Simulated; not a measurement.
# TlRe3: a trial structure relaxed, part 2 of 2

Aim: relax TlRe3 from this start, ReO3 type (Pm-3m, No. 221), and see where it ends.

DFT PBE, scalar-relativistic, plane waves, PAW. Earlier steps stand in the parts before.

## Step 4: The relaxation

input.yaml reads:

```yaml
crystal:
  lattice:
    - [5.0092682137, 0.0, 0.0]
    - [0.0, 5.0092682137, 0.0]
    - [0.0, 0.0, 5.0092682137]
  atoms:
    - { symbol: Tl, position: [0.0, 0.0, 0.0] }
    - { symbol: Re, position: [0.5, 0.0, 0.0] }
    - { symbol: Re, position: [0.0, 0.5, 0.0] }
    - { symbol: Re, position: [0.0, 0.0, 0.5] }
basis:
  ecutwfc: 420
kpoints:
  mp_grid: { grid: [10, 10, 10] }
hamiltonian:
  xc: pbe
scf:
  occupations: { method: gaussian, width: 0.1 }
output:
  forces: true
  stress: true
  eigenvalues: true
relax:
  adjacent_minimum: "off"
  f_tol: 0.01
  max_steps: 80
  cell: { stress_tol: 0.05 }
```

Started as:

```
$ dft run input.yaml --threads 1 --pin off --max-ram 2560MiB --backend cpu --events-out ev --progress --plain --runs-dir out
```

Standard output, shortened:

```text
Warning: RAYON_NUM_THREADS=1 ignored (pool sized by the plan → 1); use --threads N
[...]
Pseudopotentials: kind: paw
Pseudopotential: Tl, paw, valence charge 13, recommended cutoff 420 eV (normal), Tl.paw
Pseudopotential: Re, paw, valence charge 15, recommended cutoff 420 eV (normal), Re.paw
Functional definition: PBE
[...]
Crystal: 4 atoms, lattice volume = 125.696 Å³
Basis set: ecut = 420 eV, 2517 PW (Γ), exchange–correlation on 72×72×72 points (8 copies of the dense FFT grid, shifted against one another)
Bands: 35, of which v1, the nominal top of the filled ones, is band 29 counted from 1 (28 counted from 0)
Symmetry: 48 space group operations
Space group: Pm-3m (ITA 221), of the structure as read, at distance tolerance 5.0e-5 Å
k-points: 56 of 1000
[...]
SCF iter   1: F=—  HF=-44029.342407 eV  |F-HF|=—  |Δ(HF+E_count)|=         —  Δρ=5.30e-3  dr2=2.75e-2  ethr=1.77e-3  ⟨swp⟩=5.8  Hψ=7287  notcnv=0
[...]
--- Stress (GPa, compression-positive) ---
       -0.004524      -0.000000      -0.000000
       -0.000000      -0.004524       0.000000
       -0.000000       0.000000      -0.004524
  P = ⅓ Tr σ = -0.0045 GPa (-0.045 kbar)
--- Band table (eV; the first three rows and the last of 56) ---
[...]
--- Relaxed structure (3 steps of the walk, 3 accepted, 1 SCFs on fresh bases) ---
  F+E_penalty+E_count = -44029.35113927 eV   max|allowed force component| = 5.522e-30 eV/Å   (the final SCF, on the basis selected at the relaxed cell)
  cell:  # Å, volume = 125.0171 Å³
    - [5.000227844688254, 6.419766481290787e-35, 0.0]
    - [6.419766481290787e-35, 5.000227844688254, 1.283953296258157e-34]
    - [0.0, 1.283953296258157e-34, 5.000227844688254]
  atoms:
    - { symbol: Tl, position: [-3.4421274649637696e-47, -1.579918294103741e-47, -4.370955511065104e-48] }
    - { symbol: Re, position: [0.5, -1.2157070283854352e-47, -1.4569851703550345e-48] }
    - { symbol: Re, position: [-3.660752185177776e-47, 0.5, -1.4593295317103388e-48] }
    - { symbol: Re, position: [-5.481906703460818e-47, 8.910195714034353e-47, 0.5] }
```

Run time: 26 s. Hardware: 1 thread of Intel Xeon 6975P-C (Granite Rapids), shared host; peak memory 0.55 GiB.

Relaxation path:

```
step  E - E(step 1) (eV/cell)  largest force component (eV/Å)  pressure (GPa)  volume (Å³)
   1                   0.0000                          0.0000           -0.44       125.70
   2                  -0.0007                          0.0000            0.42       124.37
   3                  -0.0012                          0.0000            0.00       125.02
   4                  -0.0009                          0.0000            0.00       125.02
```

Step 1 is the start. Step 4 repeats the geometry before it on a plane-wave basis chosen anew for that cell, so its energy need not be comparable with the rows above.

|  | before | after | change |
| --- | --- | --- | --- |
| a (Å) | 5.009 | 5.000 | -0.2 % |
| b (Å) | 5.009 | 5.000 | -0.2 % |
| c (Å) | 5.009 | 5.000 | -0.2 % |
| volume (Å³/atom) | 31.42 | 31.25 | -0.5 % |
| shortest distance (Å) | 2.505 | 2.500 | -0.2 % |
| space group (0.01 Å) | Pm-3m | Pm-3m | same |

The run keeps the 48 symmetry operations of the start, so it could not have lowered the symmetry.

## Step 5: A further run, with the input changed

input.yaml reads:

```yaml
crystal:
  lattice:
    - [5.0002278447, 0.0, 0.0]
    - [0.0, 5.0002278447, 0.0]
    - [0.0, 0.0, 5.0002278447]
  atoms:
    - { symbol: Tl, position: [0.0, 0.0, 0.0] }
    - { symbol: Re, position: [0.5, 0.0, 0.0] }
    - { symbol: Re, position: [0.0, 0.5, 0.0] }
    - { symbol: Re, position: [0.0, 0.0, 0.5] }
basis:
  ecutwfc: "80 eV"
kpoints:
  mp_grid: { grid: [10, 10, 10] }
hamiltonian:
  xc: pbe
scf:
  occupations: { method: gaussian, width: 0.1 }
  max_iter: 50
output:
  forces: true
  eigenvalues: true
  stress: true
```

Started as:

```
$ dft run input.yaml --threads 1 --pin off --max-ram 2560MiB --backend cpu --events-out ev --progress --plain --runs-dir out
```

Standard output, shortened:

```text
Warning: basis.ecutwfc = 80 eV is below the records' recommended 420 eV, and the density's cutoff is lower with it unless basis.ecutrho_ratio is high enough to keep the records' density cutoff: compare with a run at a higher cutoff
Warning: RAYON_NUM_THREADS=1 ignored (pool sized by the plan → 1); use --threads N
[...]
[... 4 set-up lines as earlier in the session ...]
[...]
Crystal: 4 atoms, lattice volume = 125.017 Å³
Basis set: ecut = 80 eV, 203 PW (Γ), exchange–correlation on 30×30×30 points (8 copies of the dense FFT grid, shifted against one another)
Bands: 35, of which v1, the nominal top of the filled ones, is band 29 counted from 1 (28 counted from 0)
[... 2 set-up lines as earlier in the session ...]
k-points: 56 of 1000
[...]
SCF iter  10: F=-43324.804406 eV  HF=-43324.804406 eV  |F-HF|=2.26e-10  |Δ(HF+E_count)|=   9.30e-8  Δρ=2.09e-6  dr2=4.17e-9  ethr=1.72e-10  ⟨swp⟩=9.9  Hψ=8707  notcnv=0
the search or the solves at the SCF's close seem to have found levels that the self-consistency loop had missed (the run counts 2). By its estimate they hold under 1e-12 electrons; where the run keeps them, the occupations were computed again with them
[...]
SCF converged after 10 iterations
Free energy (F): -43324.804406 eV
[...]
E sigma→0 (E₀):  -43324.794898 eV
Entropy (-TS):   -0.019016 eV (-4.754 meV/atom)
Fermi energy:    12.270835 eV
[...]
--- Forces (eV/Å), atoms counted from 1 ---
  atom   1  Tl    -0.00000000     0.00000000    -0.00000000
  atom   2  Re     0.00000000    -0.00000000    -0.00000000
  atom   3  Re     0.00000000     0.00000000     0.00000000
  atom   4  Re     0.00000000     0.00000000     0.00000000
[...]
--- Stress (GPa, compression-positive) ---
      -81.672588      -0.000000       0.000000
       -0.000000     -81.672588       0.000000
        0.000000      -0.000000     -81.672588
  P = ⅓ Tr σ = -81.6726 GPa (-816.726 kbar)
--- Band table (eV; the first three rows and the last of 56) ---
[...]
```

Run time: 1.4 s. Hardware: 1 thread of Intel Xeon 6975P-C (Granite Rapids), shared host; peak memory 0.35 GiB.

## Step 6: Can this result be trusted?

The program finished normally, with warnings (cutoff below recommended). It gives a pressure of -82 GPa, far from the sound run.

In the input, basis.ecutwfc is 80 eV. The cutoff lies far under what these potentials need. The potentials' recommended cutoff is 420 eV.

The way back: set basis.ecutwfc to 420.

| run | ending | energy change | pressure (GPa) | gap (eV) | force (eV/Å) | cycles | time |
| --- | --- | --- | --- | --- | --- | --- | --- |
| step 4 | converged | 0 | 0.0 | 0.00 | 0.00 | - | 26 s |
| altered | converged | +176.14 eV/atom | -81.7 | 0.00 | 0.00 | 10 | 1.4 s |

Changing the cutoff moves the energy by +176.14 eV/atom, and the pressure goes from 0.0 to -81.7 GPa. The lower cutoff gives the higher energy: the smaller basis describes the state less well. The log warns that the cutoff is under what these potentials recommend, so the shift is basis error.

## Step 7: Results

The summary covers parts 1 to 2. Changes of volume or cell count from the first structure of part 1.

Formation energies count from the elements, computed with the same settings in runs not shown here.

| quantity | value |
| --- | --- |
| cell | a = 5.000 Å, b = 5.000 Å, c = 5.000 Å, α = 90.00°, β = 90.00°, γ = 90.00° |
| space group | Pm-3m (No. 221) |
| volume | 31.25 Å³/atom |
| gap on the mesh | none (metal) |
| formation energy from the elements | +4.762 eV/atom |

The space group stayed Pm-3m, and from the first guess the volume went from 22.79 to 31.25 Å³/atom. The formation energy of +4.76 eV/atom is positive, so the elements lie lower than this structure; another structure of the compound can lie lower. Spin-orbit coupling is left out for Re, Tl.
